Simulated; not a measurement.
# RbAu: the cost of one run

All numbers below are computed with an electronic-structure code (DFT PBE, scalar-relativistic, plane waves, PAW).

2 further runs of the same task are left out: 2 set aside as unsound or not needed.

### 1 Starting point

The cell holds 16 atoms (Au8Rb8): a = 8.988 Å, b = 8.485 Å, c = 8.714 Å, α = 91.42°, β = 94.37°, γ = 87.10°.

It is the last frame of an earlier stage of the same melt, run at 1540 K.

Structure file:

```cif
data_structure
_symmetry_space_group_name_H-M 'P 1'
_symmetry_Int_Tables_number 1
_cell_length_a 8.9877
_cell_length_b 8.4847
_cell_length_c 8.7137
_cell_angle_alpha 91.424
_cell_angle_beta 94.366
_cell_angle_gamma 87.101
_cell_volume 661.57
loop_
_atom_site_label
_atom_site_type_symbol
_atom_site_fract_x
_atom_site_fract_y
_atom_site_fract_z
_atom_site_occupancy
Rb1 Rb 0.74466 0.75379 0.23066 1
Rb2 Rb 0.89920 0.79998 0.83713 1
Rb3 Rb 0.32655 0.12253 0.90781 1
Rb4 Rb 0.70199 0.09609 0.27646 1
Rb5 Rb 0.26896 0.53561 0.12352 1
Rb6 Rb 0.39153 0.42818 0.54054 1
Rb7 Rb 0.95779 0.25188 0.67455 1
Rb8 Rb 0.13354 0.99744 0.43828 1
Au1 Au 0.49028 0.94739 0.61149 1
Au2 Au 0.43626 0.74242 0.82769 1
Au3 Au 0.02258 0.47048 0.37783 1
Au4 Au 0.68454 0.40489 0.15472 1
Au5 Au 0.02747 0.16838 0.06774 1
Au6 Au 0.74206 0.59614 0.61670 1
Au7 Au 0.74363 0.09983 0.97363 1
Au8 Au 0.64505 0.41180 0.84148 1
```

### 2 The last frame at 1540 K on a finer mesh

The electrons keep the Fermi-Dirac width of that temperature.

Contents of input.yaml:

```yaml
crystal:
  lattice:
    - [8.978784, 0.218895, -0.335839]
    - [0.218895, 8.481262, -0.102642]
    - [-0.335839, -0.102642, 8.706654]
  atoms:
    - { symbol: Rb, position: [0.7446564003, 0.7537922053, 0.2306626955] }
    - { symbol: Rb, position: [0.8991952905, 0.799980132, 0.8371347271] }
    - { symbol: Rb, position: [0.3265487596, 0.1225321329, 0.9078141583] }
    - { symbol: Rb, position: [0.7019907908, 0.0960914413, 0.2764566552] }
    - { symbol: Rb, position: [0.2689644406, 0.5356130961, 0.1235164502] }
    - { symbol: Rb, position: [0.3915280589, 0.428183227, 0.5405423567] }
    - { symbol: Rb, position: [0.9577909472, 0.2518830739, 0.6745456699] }
    - { symbol: Rb, position: [0.1335396199, 0.99743513, 0.4382793507] }
    - { symbol: Au, position: [0.4902845042, 0.9473894519, 0.6114855181] }
    - { symbol: Au, position: [0.4362588315, 0.7424226063, 0.8276897143] }
    - { symbol: Au, position: [0.0225796269, 0.4704824537, 0.3778264586] }
    - { symbol: Au, position: [0.6845420419, 0.4048897558, 0.1547226188] }
    - { symbol: Au, position: [0.0274699088, 0.1683811631, 0.0677356079] }
    - { symbol: Au, position: [0.7420624303, 0.5961417427, 0.616701474] }
    - { symbol: Au, position: [0.7436299009, 0.0998272488, 0.973632656] }
    - { symbol: Au, position: [0.6450535586, 0.4117975925, 0.8414790767] }
basis:
  ecutwfc: 420
kpoints:
  mp_grid: { grid: [3, 3, 3] }
hamiltonian:
  xc: pbe
scf:
  occupations: { method: fermi_dirac, width: 0.1327 }
output:
  forces: true
  stress: true
  eigenvalues: true
  populations: true
  write_density: true
  write_potential: true
  elf: true
  volumetric_format: npy
```

On the command line:

```bash
$ dft run input.yaml --threads 2 --pin off --max-ram 5120MiB --backend cpu --events-out ev --progress --plain --runs-dir out
```

**Question.** How long does this run take on 2 threads of Arm Neoverse V1, shared host, and how much memory does it need?

About 2.4 min, with a peak of 1.7 GiB.
